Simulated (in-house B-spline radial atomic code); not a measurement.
# Rf⁴¹⁺: excited configurations

How much energy does it take to promote electrons of Rf⁴¹⁺ to other shells? Each configuration is solved by itself and compared with the reference.

Method: Dirac-Hartree-Fock, average of configuration, Fermi nucleus, basis-set limit. Code: in-house B-spline radial atomic code version 1.

## Step 1: The atom as given

| Quantity | Value |
| --- | --- |
| element | rutherfordium (Z = 104) |
| charge | +41 |
| electrons | 63 |
| configuration | [Kr] 4d10 4f14 5s2 5p1 |
| Hamiltonian | Dirac-Coulomb |
| nucleus | Fermi, rms radius 5.953 fm |

Outer shells as boxes (Hund's rule):

[Kr] 4d10 4f14 5s2 5p1
```
[Kr] core
4d [↑↓][↑↓][↑↓][↑↓][↑↓]
4f [↑↓][↑↓][↑↓][↑↓][↑↓][↑↓][↑↓]
5s [↑↓]
5p [↑ ][  ][  ]
```

The boxes draw the filling by Hund's rule, which heavy ions in jj coupling don't follow; these runs average over all states of the configuration.

The configuration is taken from the isoelectronic series, and need not be the lowest at this charge.

The run's settings:

```ini
Z = 104
electrons = 63.0
configuration = [Kr] 4d10 4f14 5s2 5p1
hamiltonian = dirac
method = hf
spin_polarised = False
nucleus = fermi
rms_radius = 5.953235317554127
mass_number = 267
atomic_mass = 267.121787
speed_of_light = 137.035999084
```

The reference is known from an earlier run: -37819.174581 hartree in all. Up to eight levels, counted from the top:

| orbital | occupation | energy (eV) | <r> (bohr) |
| --- | --- | --- | --- |
| 4p3/2 | 4 | -2980.10 | 0.2919 |
| 4d3/2 | 4 | -2645.03 | 0.2832 |
| 4d5/2 | 6 | -2557.35 | 0.2935 |
| 4f5/2 | 6 | -2122.07 | 0.2716 |
| 4f7/2 | 8 | -2096.93 | 0.2764 |
| 5s1/2 | 2 | -1802.60 | 0.4868 |
| 5p1/2 | 0.333333 | -1711.89 | 0.4920 |
| 5p3/2 | 0.666667 | -1544.95 | 0.5455 |

## Step 2: Configuration [Kr] 4d10 4f13 5s2 5p1 6d1

The settings differ from step 1 so:

```diff
@@ -2,3 +2,3 @@
 electrons = 63.0
-configuration = [Kr] 4d10 4f14 5s2 5p1
+configuration = [Kr] 4d10 4f13 5s2 5p1 6d1
 hamiltonian = dirac
```

Main fields of the result record, rounded:

```text
{
  "status": "converged",
  "iterations": 9,
  "energy [hartree]": {"total": -37774.5469274, "kinetic": 50325.8925056, "nuclear": -97606.6709583, "coulomb": 10027.2701674, "exact_exchange": -521.038642036},
  "breit [hartree]": {"gaunt": 65.58753, "retardation": -6.739612, "frequency_dependence": -1.803294},
  "qed [hartree]": {"self_energy": 59.24438, "uehling": -18.24215, "wichmann_kroll": 1.096145},
  "recoil [hartree]": 0.04137597,
  "total_with_corrections [hartree]": -37675.3625434,
  "orbitals [hartree, bohr; first row names the columns]": [
    ["name", "occ", "eps", "<r>"],
    ["1s1/2", 2.0, -5865.9749, 0.011244],
    ["2s1/2", 2.0, -1203.9632, 0.046223],
    ["2p1/2", 2.0, -1167.5817, 0.036669],
    ["2p3/2", 4.0, -902.89104, 0.048633],
    ["3s1/2", 2.0, -359.37525, 0.12106],
    ["3p1/2", 2.0, -342.60467, 0.11284],
    ["3p3/2", 4.0, -278.87858, 0.13394],
    ["3d3/2", 4.0, -253.351, 0.11476],
    ["3d5/2", 6.0, -241.56518, 0.12073],
    ["4s1/2", 2.0, -137.3383, 0.25797],
    ["4p1/2", 2.0, -129.36886, 0.25443],
    ["4p3/2", 4.0, -111.00707, 0.2908],
    ["4d3/2", 4.0, -98.700852, 0.28189],
    ["4d5/2", 6.0, -95.444278, 0.29203],
    ["4f5/2", 5.5714, -79.610538, 0.26963],
    ["4f7/2", 7.4286, -78.672687, 0.2743],
    ["5s1/2", 2.0, -67.141259, 0.48345],
    ["5p1/2", 0.33333, -63.79744, 0.48824],
    ["5p3/2", 0.66667, -57.537907, 0.54113],
    ["6d3/2", 0.4, -32.982539, 0.89646],
    ["6d5/2", 0.6, -32.43447, 0.91254]
  ],
  "sum_r [bohr^k]": {"-1": 938.9508, "1": 13.57387, "2": 4.818444},
  "energy_minus_base [hartree]": 44.6276531,
  "energy_minus_base_with_corrections [hartree]": 44.6218281
}
```

Wall time 0.89 s (1 thread, shared host).

energy_minus_base is the energy less that of the reference run.

## Step 3: Configuration [Kr] 4d9 4f14 5s2 5p1 9d1

The settings differ from step 2 so:

```diff
@@ -2,3 +2,3 @@
 electrons = 63.0
-configuration = [Kr] 4d10 4f13 5s2 5p1 6d1
+configuration = [Kr] 4d9 4f14 5s2 5p1 9d1
 hamiltonian = dirac
```

Main fields:

```text
{
  "status": "converged",
  "iterations": 9,
  "energy [hartree]": {"total": -37737.1004306, "kinetic": 50284.32715, "nuclear": -97482.8679816, "coulomb": 9981.28683925, "exact_exchange": -519.846438189},
  "breit [hartree]": {"gaunt": 65.4857, "retardation": -6.723137, "frequency_dependence": -1.802445},
  "qed [hartree]": {"self_energy": 59.24278, "uehling": -18.24336, "wichmann_kroll": 1.096216},
  "recoil [hartree]": 0.04134605,
  "total_with_corrections [hartree]": -37638.0033247,
  "orbitals [hartree, bohr; first row names the columns]": [
    ["name", "occ", "eps", "<r>"],
    ["1s1/2", 2.0, -5867.1783, 0.011244],
    ["2s1/2", 2.0, -1205.034, 0.046218],
    ["2p1/2", 2.0, -1168.6949, 0.036664],
    ["2p3/2", 4.0, -903.93855, 0.048624],
    ["3s1/2", 2.0, -360.0786, 0.12103],
    ["3p1/2", 2.0, -343.33858, 0.11281],
    ["3p3/2", 4.0, -279.56694, 0.1339],
    ["3d3/2", 4.0, -254.08595, 0.11484],
    ["3d5/2", 6.0, -242.2816, 0.12083],
    ["4s1/2", 2.0, -137.9262, 0.25797],
    ["4p1/2", 2.0, -129.93143, 0.25444],
    ["4p3/2", 4.0, -111.58092, 0.29083],
    ["4d3/2", 3.6, -99.39834, 0.28175],
    ["4d5/2", 5.4, -96.145606, 0.29186],
    ["4f5/2", 6.0, -80.184756, 0.26971],
    ["4f7/2", 8.0, -79.248671, 0.27437],
    ["5s1/2", 2.0, -67.760765, 0.48317],
    ["5p1/2", 0.33333, -64.414839, 0.48793],
    ["5p3/2", 0.66667, -58.141628, 0.54056],
    ["9d3/2", 0.4, -13.126235, 2.3359],
    ["9d5/2", 0.6, -12.990136, 2.361]
  ],
  "sum_r [bohr^k]": {"-1": 937.7604, "1": 15.00233, "2": 10.06242},
  "energy_minus_base [hartree]": 82.0741499,
  "energy_minus_base_with_corrections [hartree]": 81.9810469
}
```

Run time: 0.97 s. Hardware: 1 thread, shared host.

## Step 4: [Kr] 4d9 4f14 5s2 5p1 7f1

The settings differ from step 3 so:

```diff
@@ -2,3 +2,3 @@
 electrons = 63.0
-configuration = [Kr] 4d9 4f14 5s2 5p1 9d1
+configuration = [Kr] 4d9 4f14 5s2 5p1 7f1
 hamiltonian = dirac
```

Main fields:

```text
{
  "status": "converged",
  "iterations": 9,
  "energy [hartree]": {"total": -37744.8104434, "kinetic": 50291.7358591, "nuclear": -97520.3687494, "coulomb": 10003.75732, "exact_exchange": -519.934873129},
  "breit [hartree]": {"gaunt": 65.48449, "retardation": -6.723184, "frequency_dependence": -1.802337},
  "qed [hartree]": {"self_energy": 59.24203, "uehling": -18.24324, "wichmann_kroll": 1.096208},
  "recoil [hartree]": 0.04135295,
  "total_with_corrections [hartree]": -37645.7151251,
  "orbitals [hartree, bohr; first row names the columns]": [
    ["name", "occ", "eps", "<r>"],
    ["1s1/2", 2.0, -5866.8161, 0.011244],
    ["2s1/2", 2.0, -1204.6631, 0.046217],
    ["2p1/2", 2.0, -1168.3265, 0.036664],
    ["2p3/2", 4.0, -903.56676, 0.048623],
    ["3s1/2", 2.0, -359.70021, 0.12103],
    ["3p1/2", 2.0, -342.96049, 0.11281],
    ["3p3/2", 4.0, -279.1907, 0.1339],
    ["3d3/2", 4.0, -253.70875, 0.11484],
    ["3d5/2", 6.0, -241.90448, 0.12083],
    ["4s1/2", 2.0, -137.56915, 0.25801],
    ["4p1/2", 2.0, -129.5739, 0.25447],
    ["4p3/2", 4.0, -111.23024, 0.29088],
    ["4d3/2", 3.6, -99.045809, 0.28182],
    ["4d5/2", 5.4, -95.794758, 0.29194],
    ["4f5/2", 6.0, -79.830276, 0.26979],
    ["4f7/2", 8.0, -78.894971, 0.27446],
    ["5s1/2", 2.0, -67.441591, 0.48338],
    ["5p1/2", 0.33333, -64.096415, 0.48816],
    ["5p3/2", 0.66667, -57.831466, 0.54087],
    ["7f5/2", 0.42857, -20.809381, 1.3751],
    ["7f7/2", 0.57143, -20.714809, 1.3821]
  ],
  "sum_r [bohr^k]": {"-1": 938.121, "1": 14.03347, "2": 6.036677},
  "energy_minus_base [hartree]": 74.3641371,
  "energy_minus_base_with_corrections [hartree]": 74.2692465
}
```

Wall time 0.92 s (1 thread, shared host).

## Step 5: Run with [Kr] 4d10 4f14 5s2 6f1

The settings differ from step 4 so:

```diff
@@ -2,3 +2,3 @@
 electrons = 63.0
-configuration = [Kr] 4d9 4f14 5s2 5p1 7f1
+configuration = [Kr] 4d10 4f14 5s2 6f1
 hamiltonian = dirac
```

Main fields:

```text
{
  "status": "converged",
  "iterations": 9,
  "energy [hartree]": {"total": -37789.2882754, "kinetic": 50327.0271391, "nuclear": -97681.7564138, "coulomb": 10091.2796724, "exact_exchange": -525.838673119},
  "breit [hartree]": {"gaunt": 65.51399, "retardation": -6.72738, "frequency_dependence": -1.797687},
  "qed [hartree]": {"self_energy": 59.22055, "uehling": -18.23828, "wichmann_kroll": 1.095872},
  "recoil [hartree]": 0.04134986,
  "total_with_corrections [hartree]": -37690.1798576,
  "orbitals [hartree, bohr; first row names the columns]": [
    ["name", "occ", "eps", "<r>"],
    ["1s1/2", 2.0, -5865.1736, 0.011244],
    ["2s1/2", 2.0, -1202.9293, 0.046219],
    ["2p1/2", 2.0, -1166.5945, 0.036665],
    ["2p3/2", 4.0, -901.83672, 0.048627],
    ["3s1/2", 2.0, -358.14271, 0.12107],
    ["3p1/2", 2.0, -341.38064, 0.11285],
    ["3p3/2", 4.0, -277.66102, 0.13397],
    ["3d3/2", 4.0, -252.15343, 0.11479],
    ["3d5/2", 6.0, -240.36295, 0.12077],
    ["4s1/2", 2.0, -136.40851, 0.25855],
    ["4p1/2", 2.0, -128.43483, 0.25508],
    ["4p3/2", 4.0, -110.19454, 0.29168],
    ["4d3/2", 4.0, -97.901137, 0.28293],
    ["4d5/2", 6.0, -94.67425, 0.29319],
    ["4f5/2", 6.0, -78.693154, 0.27126],
    ["4f7/2", 8.0, -77.767755, 0.27601],
    ["5s1/2", 2.0, -66.643506, 0.48537],
    ["6f5/2", 0.42857, -29.009311, 0.94748],
    ["6f7/2", 0.57143, -28.854151, 0.9534]
  ],
  "sum_r [bohr^k]": {"-1": 939.6727, "1": 13.41237, "2": 4.730862},
  "energy_minus_base [hartree]": 29.8863051,
  "energy_minus_base_with_corrections [hartree]": 29.8045139
}
```

It took 0.76 s on 1 thread, shared host.

## Step 6: Configuration [Kr] 4d10 4f13 5s2 5p1 8g1

The settings differ from step 5 so:

```diff
@@ -2,3 +2,3 @@
 electrons = 63.0
-configuration = [Kr] 4d10 4f14 5s2 6f1
+configuration = [Kr] 4d10 4f13 5s2 5p1 8g1
 hamiltonian = dirac
```

Main fields:

```text
{
  "status": "converged",
  "iterations": 9,
  "energy [hartree]": {"total": -37756.3381628, "kinetic": 50307.2293857, "nuclear": -97530.8103449, "coulomb": 9988.07059684, "exact_exchange": -520.827800384},
  "breit [hartree]": {"gaunt": 65.56652, "retardation": -6.735935, "frequency_dependence": -1.803301},
  "qed [hartree]": {"self_energy": 59.24519, "uehling": -18.24259, "wichmann_kroll": 1.096171},
  "recoil [hartree]": 0.04136228,
  "total_with_corrections [hartree]": -37657.1707493,
  "orbitals [hartree, bohr; first row names the columns]": [
    ["name", "occ", "eps", "<r>"],
    ["1s1/2", 2.0, -5866.7096, 0.011244],
    ["2s1/2", 2.0, -1204.6838, 0.046223],
    ["2p1/2", 2.0, -1168.3073, 0.036669],
    ["2p3/2", 4.0, -903.60858, 0.048632],
    ["3s1/2", 2.0, -360.03614, 0.12105],
    ["3p1/2", 2.0, -343.27118, 0.11283],
    ["3p3/2", 4.0, -279.53107, 0.13392],
    ["3d3/2", 4.0, -254.01565, 0.11475],
    ["3d5/2", 6.0, -242.22561, 0.12072],
    ["4s1/2", 2.0, -137.93466, 0.25791],
    ["4p1/2", 2.0, -129.96607, 0.25437],
    ["4p3/2", 4.0, -111.59385, 0.2907],
    ["4d3/2", 4.0, -99.288389, 0.28179],
    ["4d5/2", 6.0, -96.028694, 0.29191],
    ["4f5/2", 5.5714, -80.205442, 0.26947],
    ["4f7/2", 7.4286, -79.266023, 0.27412],
    ["5s1/2", 2.0, -67.664948, 0.48312],
    ["5p1/2", 0.33333, -64.318688, 0.48788],
    ["5p3/2", 0.66667, -58.046285, 0.54056],
    ["8g7/2", 0.44444, -14.452521, 1.9323],
    ["8g9/2", 0.55556, -14.435, 1.9354]
  ],
  "sum_r [bohr^k]": {"-1": 938.2214, "1": 14.59643, "2": 8.138166},
  "energy_minus_base [hartree]": 62.8364177,
  "energy_minus_base_with_corrections [hartree]": 62.8136222
}
```

Run time: 1.2 s. Hardware: 1 thread, shared host.

Radial density 4πr²n(r) and radial functions P(r) = rR(r):

| r (bohr) | 4πr²n | 4f7/2 | 5p3/2 | 8g9/2 |
| --- | --- | --- | --- | --- |
| 0.00143 | 67.74 | 0.0000 | 0.0115 | 0.0000 |
| 0.00223 | 103.0 | 0.0000 | 0.0250 | 0.0000 |
| 0.00348 | 142.3 | 0.0000 | 0.0533 | 0.0000 |
| 0.00543 | 171.1 | 0.0001 | 0.1091 | 0.0000 |
| 0.00848 | 171.3 | 0.0004 | 0.2101 | 0.0000 |
| 0.0132 | 151.6 | 0.0020 | 0.3630 | 0.0000 |
| 0.0207 | 163.9 | 0.0096 | 0.5265 | 0.0001 |
| 0.0323 | 205.0 | 0.0422 | 0.5222 | 0.0004 |
| 0.0504 | 179.3 | 0.1614 | 0.0911 | 0.0029 |
| 0.0787 | 184.7 | 0.5075 | -0.6268 | 0.0163 |
| 0.123 | 183.1 | 1.2057 | -0.5148 | 0.0744 |
| 0.192 | 132.3 | 1.9348 | 0.8002 | 0.2482 |
| 0.300 | 122.5 | 1.8211 | 0.5349 | 0.5056 |
| 0.468 | 29.53 | 0.8156 | -1.4918 | 0.2759 |
| 0.730 | 2.908 | 0.1182 | -1.1050 | -0.5726 |
| 1.14 | 0.2517 | 0.0028 | -0.1072 | 0.4860 |
| 1.78 | 0.1736 | 0.0000 | -0.0008 | -0.4132 |
| 2.78 | 0.2778 | 0.0000 | 0.0000 | -0.5284 |
| 4.34 | 5.845e-05 | 0.0000 | 0.0000 | -0.0077 |
| 6.77 | 2.114e-11 | 0.0000 | 0.0000 | 0.0000 |

On the record's full grid the radial density has clear maxima near r = 0.0068, 0.032, 0.098, 0.24, 1.4, 2.2 bohr.

X-ray form factor of the spherical density:

| sinθ/λ (1/Å) | f (electrons) |
| --- | --- |
| 0 | 63.000 |
| 0.1 | 62.438 |
| 0.2 | 61.101 |
| 0.3 | 59.514 |
| 0.4 | 57.732 |
| 0.6 | 53.014 |
| 0.8 | 47.445 |
| 1 | 41.735 |
| 1.4 | 31.484 |
| 1.8 | 24.002 |
| 2.5 | 16.745 |
| 4 | 10.829 |
| 6 | 6.312 |

## Step 7: The excitation energies

| net move | configuration | energy above the reference (eV) | with Breit, QED, recoil (eV) | largest <r> (bohr) |
| --- | --- | --- | --- | --- |
| 5p → 6f | [Kr] 4d10 4f14 5s2 6f1 | 813.25 | 811.02 | 0.953 |
| 4f → 6d | [Kr] 4d10 4f13 5s2 5p1 6d1 | 1214.38 | 1214.22 | 0.913 |
| 4f → 8g | [Kr] 4d10 4f13 5s2 5p1 8g1 | 1709.87 | 1709.25 | 1.94 |
| 4d → 7f | [Kr] 4d9 4f14 5s2 5p1 7f1 | 2023.55 | 2020.97 | 1.38 |
| 4d → 9d | [Kr] 4d9 4f14 5s2 5p1 9d1 | 2233.35 | 2230.82 | 2.36 |

Quantum defects of the promoted electron, δ = n − ζ/√(−2ε) with ζ = 42 and ε its orbital energy in hartree:

| promotion | δ |
| --- | --- |
| 5p → 6f | 0.478 |
| 4f → 6d | 0.803 |
| 4f → 8g | 0.185 |
| 4d → 7f | 0.481 |
| 4d → 9d | 0.777 |

At the bottom stands 5p → 6f (813.25 eV), at the top 4d → 9d (2233.35 eV). Koopmans' estimate of the ionisation threshold is 1544.95 eV; 3 configurations exceed it by over 2 % and could autoionise. Two partly filled shells share a symmetry and can mix in the average, which may lower the energy, for: 4d → 9d. These are averages over configurations, without correlation, not spectroscopic levels.
